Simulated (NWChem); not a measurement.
Species: acetate (C2H3O2 anion); SMILES CC(=O)[O-]

All runs: NWChem. Pople sets run with spherical d functions. Sets without diffuse functions describe the anion's extra electron poorly. Geometry: optimised at B3LYP/def2-SVPD. Solvent water, SMD (1 M gas to 1 M solution), gas-phase geometry. Reactions with the solvent are ignored.

```
level            basis functions  solvation free energy (kcal/mol)  cavity-dispersion-structure term (kcal/mol)  relative time
---------------  ---------------  --------------------------------  -------------------------------------------  -------------
PBE0/STO-3G                   23                             -71.8                                          3.9              1
PBE0/3-21G                    42                             -76.0                                          3.9              2
PBE0/6-31G*                   62                             -76.2                                          3.9              3
PBE0/6-31+G*                  78                             -75.6                                          3.9              6
PBE0/6-311G**                 90                             -75.7                                          3.9              7
PBE0/6-311++G**              109                             -75.4                                          3.9             10
```

Relative times are rough (shared machine, one core).
